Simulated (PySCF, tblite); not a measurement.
**C₄H₁₁Ge₂N: geometry, infrared bands and NMR shifts**

Wanted: the infrared bands and NMR shifts of C₄H₁₁Ge₂N (`C=C[C@@H]1C[NH][GeH2][GeH2]1`), by calculation.

The runs use tblite 0.8.0 and PySCF 2.14.0, with density-fitted response routines of our own; the level of theory stands in each step. All values are computed, except where a source is named. Atoms count from 0, in the outputs and in this text.

## Step 1: The starting structure

18 atoms, charge 0, multiplicity 1; geometry from: force field or distance geometry start.

Bonds of the start (Å): C0–C1 1.33, C1–C2 1.51, C2–C3 1.54, C3–N4 1.49, N4–Ge5 1.87, Ge5–Ge6 2.34, Ge6–C2 1.96, C0–H7 1.08, C0–H8 1.09, C1–H9 1.08, C2–H10 1.10, C3–H11 1.11, C3–H12 1.12, N4–H13 1.04, Ge5–H14 1.54, Ge5–H15 1.56, Ge6–H16 1.55, Ge6–H17 1.55.

## Step 2: Optimising the geometry with GFN2-xTB

What the job is given:

```
{"job": {"kind": "relax", "xc": "GFN2-xTB", "basis": "xTB"}, "charge": 0, "multiplicity": 1}
C      2.062200     1.832500    -0.853900
C      1.583800     0.587000    -0.874700
C      0.560500     0.116600     0.128500
C      0.371500    -1.413300     0.065400
N     -0.691200    -1.907500     0.980600
Ge    -2.243800    -0.931200     0.605300
Ge    -1.165100     0.964300    -0.250900
H      2.817000     2.145400    -1.563500
H      1.689900     2.557700    -0.133000
H      1.991400    -0.118600    -1.585400
H      0.866400     0.401800     1.150600
H      0.134900    -1.744000    -0.964500
H      1.325700    -1.906500     0.367500
H     -0.407400    -1.677300     1.952100
H     -3.087500    -1.625800    -0.481600
H     -3.016700    -0.614800     1.924800
H     -1.386600     2.233500     0.617400
H     -1.413700     1.106500    -1.769700
```

Launch:

```sh
> OMP_NUM_THREADS=1 python probes_run.py task.json out
```

The driver reads the jobs from task.json and runs them one after another.

Output:

```text
step      E/eV     max force
  0    -568.44866    1.209
  1    -568.54367    0.715
  2    -568.62271    0.716
  3    -568.66173    0.488
  4    -568.70476    0.441
  5    -568.73491    0.400
  6    -568.76115    0.405
  7    -568.79242    0.490
  8    -568.81978    0.440
  9    -568.83591    0.249
 10    -568.84351    0.188
 11    -568.84854    0.208
 12    -568.85287    0.233
 13    -568.85547    0.148
 14    -568.85657    0.065
 15    -568.85727    0.065
 16    -568.85823    0.080
 17    -568.85944    0.100
 18    -568.86061    0.093
 19    -568.86155    0.076
 20    -568.86243    0.074
 21    -568.86342    0.095
 22    -568.86447    0.087
 23    -568.86538    0.081
 24    -568.86618    0.088
 25    -568.86702    0.076
 26    -568.86792    0.084
 27    -568.86878    0.066
 28    -568.86949    0.071
 29    -568.87010    0.057
 30    -568.87080    0.068
 31    -568.87171    0.087
 32    -568.87275    0.111
 33    -568.87374    0.092
 34    -568.87453    0.062
 35    -568.87509    0.059
 36    -568.87556    0.062
 37    -568.87606    0.066
 38    -568.87660    0.055
 39    -568.87717    0.057
 40    -568.87775    0.058
 41    -568.87841    0.084
 42    -568.87927    0.090
 43    -568.88040    0.100
 44    -568.88173    0.084
 45    -568.88305    0.099
 46    -568.88428    0.097
 47    -568.88561    0.090
 48    -568.88758    0.129
 49    -568.89069    0.154
 50    -568.89448    0.175
 51    -568.89747    0.209
 52    -568.87849    0.765
 53    -568.90149    0.143
 54    -568.90306    0.133
 55    -568.90849    0.206
 56    -568.91063    0.130
 57    -568.91330    0.086
 58    -568.91495    0.094
 59    -568.91736    0.125
 60    -568.91909    0.102
 61    -568.92041    0.088
 62    -568.92100    0.090
 63    -568.92161    0.074
 64    -568.92225    0.054
 65    -568.92269    0.051
 66    -568.92303    0.044
 67    -568.92330    0.037
 68    -568.92358    0.034
 69    -568.92389    0.039
 70    -568.92420    0.050
 71    -568.92447    0.039
 72    -568.92470    0.044
 73    -568.92487    0.034
 74    -568.92501    0.023
 75    -568.92512    0.034
 76    -568.92520    0.029
 77    -568.92528    0.021
 78    -568.92537    0.024
 79    -568.92546    0.029
 80    -568.92552    0.031
 81    -568.92557    0.025
 82    -568.92562    0.020
 83    -568.92565    0.016
 84    -568.92568    0.013
 85    -568.92570    0.014
 86    -568.92572    0.010
 87    -568.92574    0.010
 88    -568.92576    0.016
 89    -568.92578    0.014
 90    -568.92579    0.009
```

Hardware: 1 thread of Arm Neoverse N1, shared host.

Relaxation path: (not every step is listed)

```csv
step,energy from step 0 (eV),largest force (eV/Å)
0,0.0000,1.2090
1,-0.0950,0.7146
2,-0.1740,0.7161
3,-0.2131,0.4882
4,-0.2561,0.4414
5,-0.2862,0.3997
6,-0.3125,0.4048
7,-0.3438,0.4905
8,-0.3711,0.4401
15,-0.4086,0.0647
22,-0.4158,0.0870
29,-0.4214,0.0574
36,-0.4269,0.0616
43,-0.4317,0.0995
50,-0.4458,0.1753
57,-0.4646,0.0861
64,-0.4736,0.0542
71,-0.4758,0.0390
78,-0.4767,0.0238
85,-0.4770,0.0145
86,-0.4771,0.0102
87,-0.4771,0.0102
88,-0.4771,0.0158
89,-0.4771,0.0140
90,-0.4771,0.0085
```

Distances of close pairs at the start and the end, largest changes first:

| bond | before (Å) | after (Å) | change (Å) |
| --- | --- | --- | --- |
| Ge5–H15 | 1.562 | 1.508 | -0.054 |
| C2–Ge6 | 1.960 | 2.012 | +0.052 |
| Ge5–Ge6 | 2.343 | 2.395 | +0.052 |
| Ge6–H16 | 1.554 | 1.510 | -0.044 |
| Ge6–H17 | 1.546 | 1.510 | -0.036 |
| C3–N4 | 1.487 | 1.452 | -0.035 |
| N4–Ge5 | 1.872 | 1.842 | -0.030 |
| Ge5–H14 | 1.541 | 1.514 | -0.028 |

The final coordinates are the input of the step that follows.

## Step 3: Vibrational analysis with GFN2-xTB

What the job is given:

```
{"job": {"kind": "ir", "xc": "GFN2-xTB", "basis": "xTB"}, "charge": 0, "multiplicity": 1}
C      2.427664     1.629242    -0.710760
C      1.463058     0.754186    -0.938904
C      0.473887     0.300033     0.067070
C      0.371017    -1.239419     0.113437
N     -0.656862    -1.750966     1.002713
Ge    -2.314573    -1.019186     0.673468
Ge    -1.388263     0.937570    -0.350290
H      3.110971     1.938893    -1.482837
H      2.568082     2.076662     0.260007
H      1.345826     0.319418    -1.925493
H      0.758609     0.668786     1.059133
H      0.138882    -1.599718    -0.896286
H      1.337551    -1.663601     0.401989
H     -0.349398    -1.704910     1.965400
H     -3.007394    -1.994040    -0.254098
H     -3.079810    -1.027469     1.972615
H     -1.648326     2.318356     0.202743
H     -1.559681     1.062481    -1.844874
```

Output:

```text
mode    cm-1     km/mol
  1      50.2      0.37
  2      68.2      0.15
  3     169.7      4.16
  4     206.9      1.30
  5     222.5      3.05
  6     246.7      1.94
  7     266.8      2.96
  8     296.4     21.57
  9     388.7      2.86
 10     402.5     14.26
 11     451.2     63.26
 12     488.5    440.29
 13     505.3     71.08
 14     530.2    143.94
 15     575.3      7.17
 16     586.8     16.58
 17     645.9     80.93
 18     672.1    158.81
 19     687.3     25.10
 20     802.3    379.02
 21     840.6    100.33
 22     876.3     20.22
 23     940.2      4.92
 24     955.5     18.86
 25    1008.4      8.41
 26    1019.6     18.95
 27    1076.4     61.74
 28    1112.0      4.25
 29    1127.9     77.35
 30    1206.0      1.92
 31    1257.3     10.84
 32    1294.4      5.29
 33    1308.0      8.07
 34    1344.0     24.59
 35    1418.1     10.62
 36    1486.4      1.32
 37    1699.4     42.29
 38    1856.6    265.38
 39    1882.0    428.08
 40    1935.1    211.90
 41    1961.7    916.45
 42    2899.8     16.46
 43    2904.7     84.98
 44    2939.2     62.95
 45    3024.1     43.35
 46    3094.6     23.50
 47    3123.5     51.38
 48    3388.7      4.41
```

Hardware: 1 thread of Arm Neoverse N1, shared host.

Which atoms move in the most intense modes:

```
cm⁻¹  km/mol                                   atoms
 488   440.3             N4 40 %, H16 17 %, H17 16 %
 530   143.9             H15 27 %, H17 26 %, N4 20 %
 672   158.8                       H14 56 %, N4 11 %
 802   379.0  H15 30 %, H14 29 %, H17 20 %, H16 19 %
1857   265.4            H14 56 %, H15 23 %, H16 11 %
1882   428.1            H16 41 %, H17 38 %, H14 17 %
1935   211.9                      H15 63 %, H14 22 %
1962   916.5                      H17 47 %, H16 38 %
```

## Step 4: Nuclear shieldings: PBE0/pcSseg-1

Settings changed since step 3:

```diff
@@ -1,2 +1,2 @@
-{"job": {"kind": "ir", "xc": "GFN2-xTB", "basis": "xTB"}, "charge": 0, "multiplicity": 1}
+{"job": {"kind": "nmr", "xc": "PBE0", "basis": "pcSseg-1"}, "charge": 0, "multiplicity": 1}
 C      2.427664     1.629242    -0.710760
```

With the program's defaults for keys left out, this is: GIAO PBE0/pcSseg-1 NMR shielding, non-relativistic, gas phase.

Output:

```text
coarse grid: 67864 points
cycle   1  E = -4366.4078825122  dE = -5.481e-01  |g| = 1.247e+00  |ddm| = 4.056e+00
cycle   2  E = -4366.3137938473  dE =  9.409e-02  |g| = 1.339e+00  |ddm| = 1.508e+00
cycle   3  E = -4366.5227354206  dE = -2.089e-01  |g| = 2.069e-01  |ddm| = 1.119e+00
cycle   4  E = -4366.5311659043  dE = -8.430e-03  |g| = 8.100e-02  |ddm| = 2.631e-01
cycle   5  E = -4366.5324063744  dE = -1.240e-03  |g| = 1.317e-02  |ddm| = 9.043e-02
cycle   6  E = -4366.5324506175  dE = -4.424e-05  |g| = 3.098e-03  |ddm| = 2.013e-02
cycle   7  E = -4366.5324529074  dE = -2.290e-06  |g| = 1.016e-03  |ddm| = 3.661e-03
final grid: 140992 points
cycle   8  E = -4366.5323985184  dE =  8.812e-08  |g| = 1.348e-03  |ddm| = 3.168e-03
cycle   9  E = -4366.5323980885  dE =  4.300e-07  |g| = 1.944e-03  |ddm| = 2.517e-03
cycle  10  E = -4366.5323989109  dE = -8.225e-07  |g| = 1.853e-04  |ddm| = 1.459e-03
cycle  11  E = -4366.5323989198  dE = -8.908e-09  |g| = 2.319e-05  |ddm| = 1.913e-04
cycle  12  E = -4366.5323989200  dE = -1.410e-10  |g| = 5.781e-06  |ddm| = 3.210e-05
converged SCF energy = -4366.5323989200

GIAO shielding tensors (ppm)
atom      isotropic    diamagn.    paramagn.     s11        s22        s33       span
  0 C       68.278     252.752    -184.474    -43.477     90.897    157.415    200.892
  1 C       40.054     254.847    -214.793    -81.789     50.035    151.915    233.704
  2 C      134.119     249.730    -115.611    107.671    132.182    162.505     54.835
  3 C      130.520     244.688    -114.168     97.351    138.108    156.102     58.751
  4 N      236.554     325.290     -88.736    200.141    225.487    284.032     83.891
  5 Ge    1449.969    2756.151   -1306.181   1282.297   1417.420   1650.190    367.893
  6 Ge    1545.903    2756.687   -1210.784   1466.408   1495.293   1676.007    209.599
  7 H       26.543      28.369      -1.826     23.062     25.212     31.355      8.293
  8 H       26.314      31.645      -5.331     22.394     25.226     31.321      8.927
  9 H       25.688      31.635      -5.947     22.320     24.383     30.360      8.040
 10 H       29.629      34.374      -4.745     26.347     27.357     35.183      8.836
 11 H       29.461      31.536      -2.074     24.005     28.442     35.937     11.932
 12 H       28.287      30.386      -2.098     22.337     28.120     34.405     12.068
 13 H       31.705      33.528      -1.823     22.009     29.042     44.065     22.056
 14 H       26.924      28.498      -1.574     19.775     21.197     39.799     20.024
 15 H       26.832      28.688      -1.855     20.177     21.438     38.881     18.704
 16 H       27.803      29.832      -2.029     21.175     21.989     40.244     19.069
 17 H       28.045      30.057      -2.012     21.648     22.413     40.074     18.426
```

Wall time 1.7 min (1 thread of Arm Neoverse N1, shared host); peak memory 1.1 GiB.

The references, computed at this level on geometries of the same kind, shield at (ppm): ¹H TMS 31.72, ¹³C TMS 186.9, ¹⁵N NH3 267.7, ⁷³Ge GeMe4 1331. Their shielding less the atom's gives the shift. The references are single molecules in the gas phase, so shifts against H2O, NH3, PH3, H3PO4 or CFCl3 are not on the usual liquid scales and can be off by tens of ppm.

```csv
atoms,environment,σ (ppm),δ (ppm)
C1,alkene CH,40.1,146.9
C0,terminal =CH2 carbon,68.3,118.6
C3,sp3 CH2 bonded to N,130.5,56.4
C2,allylic sp3 CH bonded to Ge,134.1,52.8
H9,hydrogen on an alkene CH,25.69,6.03
H8,hydrogen on a terminal =CH2 carbon,26.31,5.40
H7,hydrogen on a terminal =CH2 carbon,26.54,5.17
H15,"hydrogen on a germanium bonded to Ge, N, in a 5-membered ring",26.83,4.88
H14,"hydrogen on a germanium bonded to Ge, N, in a 5-membered ring",26.92,4.79
H16,"hydrogen on a germanium bonded to C, Ge, in a 5-membered ring",27.80,3.91
H17,"hydrogen on a germanium bonded to C, Ge, in a 5-membered ring",28.05,3.67
H12,hydrogen on an sp3 CH2 bonded to N,28.29,3.43
H11,hydrogen on an sp3 CH2 bonded to N,29.46,2.26
H10,hydrogen on an allylic sp3 CH bonded to Ge,29.63,2.09
H13,"hydrogen on a nitrogen bonded to C, Ge, in a 5-membered ring",31.71,0.01
N4,"nitrogen bonded to C, Ge, H, in a 5-membered ring",236.6,31.2
Ge5,"germanium bonded to Ge, N, 2 H, in a 5-membered ring",1450,-119
Ge6,"germanium bonded to C, Ge, 2 H, in a 5-membered ring",1546,-215
```

Charges from the same density, by scheme (e):

| atoms | Mulliken | IAO | Hirshfeld | ESP fit |
| --- | --- | --- | --- | --- |
| C0 | -0.14 | -0.34 | -0.12 | -0.41 |
| C1 | -0.14 | -0.13 | -0.05 | -0.25 |
| C2 | -0.52 | -0.33 | -0.10 | 0.16 |
| C3 | 0.07 | -0.14 | -0.04 | -0.21 |
| N4 | -0.68 | -0.64 | -0.26 | -0.65 |
| Ge5 | 0.36 | 0.48 | 0.27 | 0.19 |
| Ge6 | 0.19 | 0.32 | 0.23 | 0.04 |

Mayer bond orders: C0–C1 1.96, C1–C2 0.98, C2–C3 0.95, C3–N4 0.99, N4–Ge5 0.89, Ge5–Ge6 0.89, Ge6–C2 0.86.

Ring of atoms C2, C3, N4, Ge5, Ge6: NICS(0) -4.7, NICS(1) -3.8, NICS(1)zz -1.7 ppm (means of both faces).

Orbitals, density, ELF and potential are computed afterwards from the orbital file.

Frontier orbitals at PBE0/pcSseg-1, with the share of their density that lies nearest to each atom:

```csv
orbital,energy (eV),lies on
HOMO,-6.34,N4 40 %; C0 10 %; Ge6 9 %
LUMO,-0.08,"Ge5 15 %; C0, C1 about 14 % each; Ge6 10 %"
```

ELF in a plane through or near 7 of the atoms.

Values, 10 rows by 14 columns:
```
0.00 0.00 0.00 0.00 0.00 0.00 0.00 0.00 0.00 0.00 0.00 0.00 0.00 0.00
0.00 0.00 0.00 0.00 0.00 0.00 0.01 0.04 0.02 0.00 0.00 0.00 0.00 0.00
0.00 0.00 0.00 0.00 0.00 0.01 0.12 0.40 0.20 0.09 0.01 0.00 0.00 0.00
0.00 0.00 0.00 0.11 0.35 0.03 0.24 0.68 0.21 0.78 0.16 0.03 0.00 0.00
0.00 0.00 0.65 0.68 0.82 0.56 0.63 0.22 0.45 0.25 0.15 0.28 0.02 0.00
0.00 0.02 0.96 0.92 0.69 0.45 0.21 0.74 0.20 0.26 0.16 0.20 0.02 0.00
0.00 0.00 0.05 0.32 0.74 0.31 0.20 0.30 0.82 0.67 0.24 0.01 0.00 0.00
0.00 0.00 0.00 0.00 0.03 0.00 0.98 0.97 0.07 0.58 0.15 0.00 0.00 0.00
0.00 0.00 0.00 0.00 0.00 0.00 0.02 0.06 0.00 0.00 0.00 0.00 0.00 0.00
0.00 0.00 0.00 0.00 0.00 0.00 0.00 0.00 0.00 0.00 0.00 0.00 0.00 0.00
```
The map spans 13.1 Å across and 10.5 Å up, centred on the molecule. Atoms in the plane (x, y in Å): C0 (-3.0, 0.0), C2 (-0.5, -0.1), N4 (1.7, -1.2), Ge5 (2.6, 0.4), Ge6 (0.5, 1.6), H7 (-3.9, 0.1), H12 (-0.1, -2.2).

log10 of the density (e/Å³) in the same plane.

Values, 10 rows by 14 columns:
```
-4.0 -4.0 -4.0 -4.0 -4.0 -4.0 -4.0 -4.0 -4.0 -4.0 -4.0 -4.0 -4.0 -4.0
-4.0 -4.0 -4.0 -4.0 -4.0 -3.5 -2.6 -2.3 -2.5 -3.1 -4.0 -4.0 -4.0 -4.0
-4.0 -4.0 -4.0 -4.0 -3.6 -2.7 -1.6 -0.9 -1.3 -2.0 -2.7 -3.4 -4.0 -3.8
-4.0 -4.0 -3.0 -2.1 -1.8 -1.8 -0.9  1.4  0.3 -0.8 -1.4 -2.1 -3.0 -3.9
-4.0 -3.0 -1.6 -0.6 -0.4 -0.6 -0.4  0.0 -0.3  0.4 -0.1 -1.1 -2.4 -3.9
-4.0 -2.7 -1.1  0.1  0.3  0.1  0.3 -0.1 -0.6  0.0 -0.4 -1.3 -2.5 -3.9
-4.0 -3.4 -2.3 -1.3 -1.0 -1.1 -0.7  0.2  0.3  0.4 -1.2 -2.2 -3.2 -4.0
-4.0 -4.0 -3.9 -3.0 -2.6 -2.4 -1.0 -0.5 -1.1 -1.0 -2.0 -3.4 -4.0 -4.0
-4.0 -4.0 -4.0 -4.0 -4.0 -3.8 -2.7 -2.5 -2.9 -3.2 -4.0 -4.0 -4.0 -4.0
-4.0 -4.0 -4.0 -4.0 -4.0 -4.0 -4.0 -4.0 -4.0 -4.0 -4.0 -4.0 -4.0 -4.0
```
The map spans 13.1 Å across and 10.5 Å up, centred on the molecule. Atoms in the plane (x, y in Å): C0 (-3.0, 0.0), C2 (-0.5, -0.1), N4 (1.7, -1.2), Ge5 (2.6, 0.4), Ge6 (0.5, 1.6), H7 (-3.9, 0.1), H12 (-0.1, -2.2).

On the surface of density 0.002 e/bohr³ the electrostatic potential runs from -1.40 V near N4 to 1.31 V near H13.

## Step 5: What came out

| quantity | value |
| --- | --- |
| strongest single infrared mode (GFN2-xTB) | 1962 cm⁻¹, 916 km/mol |
| zero-point energy (GFN2-xTB) | 81.8 kcal/mol |
| ¹³C shifts against TMS (PBE0/pcSseg-1) | 146.9, 118.6, 56.4, 52.8 ppm |
| ¹H shifts against TMS (PBE0/pcSseg-1) | 6.03, 5.40, 5.17, 4.88, 4.79, 3.91, 3.67, 3.43, 2.26, 2.09, 0.01 ppm |
| ¹⁵N shifts against NH3 (PBE0/pcSseg-1) | 31.2 ppm |
| ⁷³Ge shifts against GeMe4 (PBE0/pcSseg-1) | -119, -215 ppm |
| surface potential, least and greatest | -1.40 V and 1.31 V |

Relaxing lowered the energy by 0.477 eV in 90 steps; the close pair that moved most is Ge5–H15, from 1.562 to 1.508 Å. No mode is imaginary among the 48: a minimum at this level. The strongest single mode, at 1962 cm⁻¹, moves mainly H17 and H16. Unscaled tight-binding wavenumbers are off by several per cent, some by more. Its intensities can rank the bands wrongly. C1 (alkene CH) lies farthest downfield among carbon, at 146.9 ppm; as expected for a trigonal carbon in a double bond. The most deshielded hydrogen is H9 (hydrogen on an alkene CH), at 6.03 ppm: a vinylic proton, deshielded by the sp2 carbon and the C=C anisotropy. At PBE0/pcSseg-1: Shielding is most anisotropic at Ge5 (span 368 ppm, paramagnetic term -1306 ppm). Spin-orbit coupling is left out, which matters for shieldings and couplings at and beside the heavy atoms.
